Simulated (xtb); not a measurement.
# C4H6SeSi (SMILES C#C/C=C\[SiH2][SeH]) at GFN1-xTB

We compute a geometry optimisation of C4H6SeSi. 

The calculation is run with xtb 6.7.1.

5 further runs of the same task are left out: 5 set aside as unsound or not needed.

## 1. The system as given

C4H6SeSi: 12 atoms, total charge 0, spin state singlet. As SMILES, `C#C/C=C\[SiH2][SeH]`. The shape comes from GFN2-xTB, which is rough for such elements, and wasn't checked as a minimum. This is one conformer, not always the lowest. The run starts from this shape.

Bond lengths: C1–C2 1.202 Å, C2–C3 1.407 Å, C3–C4 1.337 Å, C4–Si5 1.880 Å, Si5–Se6 2.303 Å, C1–H7 1.049 Å, C3–H8 1.085 Å, C4–H9 1.082 Å, Si5–H10 1.457 Å, Si5–H11 1.463 Å, Se6–H12 1.435 Å. Some angles: C1–C2–C3 179.3°, C2–C3–C4 123.1°, C3–C4–Si5 123.7°, C4–Si5–Se6 110.7°, C2–C1–H7 179.7°, C2–C3–H8 115.1°, C4–C3–H8 121.8°, C3–C4–H9 118.2°, Si5–C4–H9 118.1°, C4–Si5–H10 113.5°.

## 2. A structure relaxation at GFN1-xTB

File .CHRG:

```
0
```

File .UHF:

```
0
```

File input.xyz:

```xyz
12

C     -0.05576000     2.21660000     1.29831000
C     -0.70797000     1.32798000     0.81912000
C     -1.47887000     0.28464000     0.27304000
C     -0.98024000    -0.62956000    -0.56508000
Si     0.80854000    -0.64907000    -1.14206000
Se     2.22736000    -1.06225000     0.62415000
H      0.51344000     2.99448000     1.71212000
H     -2.51849000     0.26771000     0.58425000
H     -1.64342000    -1.40174000    -0.93292000
H      1.27529000     0.64094000    -1.63391000
H      0.98713000    -1.73209000    -2.10963000
H      1.57299000    -2.25761000     1.07261000
```

Command:

```console
$ xtb input.xyz --gfn 1 -o vtight --parallel 1 > out.txt 2> xtb.err
```

Output:

```text
* xtb version 6.7.1
[...]
          :  # basis functions                  48          :
[...]
          :  # electrons                        32          :
[...]
          :  Hamiltonian                  GFN1-xTB          :
[...]
          :  net charge                          0          :
          :  unpaired electrons                  0          :
[...]
   *** convergence criteria satisfied after 11 iterations ***
[...]
   *** GEOMETRY OPTIMIZATION CONVERGED AFTER 29 ITERATIONS ***
[...]
   *** convergence criteria satisfied after 3 iterations ***
[...]
         ::                     SUMMARY                     ::
         :::::::::::::::::::::::::::::::::::::::::::::::::::::
         :: total energy             -16.833859942303 Eh    ::
         :: gradient norm              0.000072365384 Eh/a0 ::
         :: HOMO-LUMO gap              3.225074316227 eV    ::
         ::.................................................::
         :: SCC energy               -17.105202387319 Eh    ::
         :: -> electrostatic           0.003711061767 Eh    ::
         :: repulsion energy           0.277084662454 Eh    ::
         :: dispersion energy         -0.005742217438 Eh    ::
         :: halogen bond corr.         0.000000000000 Eh    ::
         :: add. restraining           0.000000000000 Eh    ::
         :: total charge              -0.000000000000 e     ::
         :::::::::::::::::::::::::::::::::::::::::::::::::::::
[...]
        16        2.0000           -0.4070097             -11.0753 (HOMO)
        17                         -0.2884904              -7.8502 (LUMO)
[...]
     #   Z sym  total        # sym  WBO       # sym  WBO       # sym  WBO
 ---------------------------------------------------------------------------
     1   6 C    3.986 --     2 C    2.803     7 H    0.981     4 C    0.135
     2   6 C    3.983 --     1 C    2.803     3 C    1.136
     3   6 C    3.993 --     4 C    1.767     2 C    1.136     8 H    0.956
     4   6 C    3.948 --     3 C    1.767     5 Si   1.033     9 H    0.948
                             1 C    0.135
     5  14 Si   4.509 --     6 Se   1.377     4 C    1.033    10 H    0.936
                            11 H    0.932
     6  34 Se   2.398 --     5 Si   1.377    12 H    0.933
     7   1 H    0.993 --     1 C    0.981
     8   1 H    1.007 --     3 C    0.956
     9   1 H    1.005 --     4 C    0.948
    10   1 H    0.990 --     5 Si   0.936
    11   1 H    0.989 --     5 Si   0.932
[...]
          | TOTAL ENERGY              -16.833859942303 Eh   |
          | GRADIENT NORM               0.000072365384 Eh/α |
          | HOMO-LUMO GAP               3.225074316227 eV   |
           -------------------------------------------------
[...]
```

Standard error:

```text
normal termination of xtb
```

Run time: 0.81 s. Hardware: 1 thread of Intel Xeon at 2.70GHz, shared host.

Steps, from the record of the run:

```csv
step,energy from the first frame kept (eV)
0,0.0000
2,-0.1197
4,-0.1469
6,-0.1479
8,-0.1484
10,-0.1489
12,-0.1494
14,-0.1501
16,-0.1506
18,-0.1506
20,-0.1507
22,-0.1507
24,-0.1507
26,-0.1507
28,-0.1507
```

After the run. Bond lengths: C1–C2 1.205 Å, C2–C3 1.417 Å, C3–C4 1.350 Å, C4–Si5 1.891 Å, Si5–Se6 2.203 Å, C1–H7 1.057 Å, C3–H8 1.089 Å, C4–H9 1.093 Å, Si5–H10 1.452 Å, Si5–H11 1.456 Å, Se6–H12 1.443 Å. Some angles: C1–C2–C3 179.2°, C2–C3–C4 122.4°, C3–C4–Si5 124.7°, C4–Si5–Se6 114.9°, C2–C1–H7 179.5°, C2–C3–H8 115.4°, C4–C3–H8 122.1°, C3–C4–H9 114.8°, Si5–C4–H9 120.4°, C4–Si5–H10 108.7°.

## 3. Summary of results

Level: GFN1-xTB.

| quantity | value |
| --- | --- |
| total energy at the end | -16.83386 Eh |
| dipole moment | 1.35 D |
| HOMO energy | -11.08 eV |
| LUMO energy | -7.85 eV |
| HOMO–LUMO gap | 3.23 eV |
| dispersion energy | -15.08 kJ/mol |

What this shows: At the final geometry: Bond lengths: C1–C2 1.205 Å, C2–C3 1.417 Å, C3–C4 1.350 Å, C4–Si5 1.891 Å, Si5–Se6 2.203 Å, C1–H7 1.057 Å, C3–H8 1.089 Å, C4–H9 1.093 Å, Si5–H10 1.452 Å, Si5–H11 1.456 Å, Se6–H12 1.443 Å. Some angles: C1–C2–C3 179.2°, C2–C3–C4 122.4°, C3–C4–Si5 124.7°, C4–Si5–Se6 114.9°, C2–C1–H7 179.5°, C2–C3–H8 115.4°, C4–C3–H8 122.1°, C3–C4–H9 114.8°, Si5–C4–H9 120.4°, C4–Si5–H10 108.7°. The optimisation took 29 steps and changed the energy by -0.151 eV.
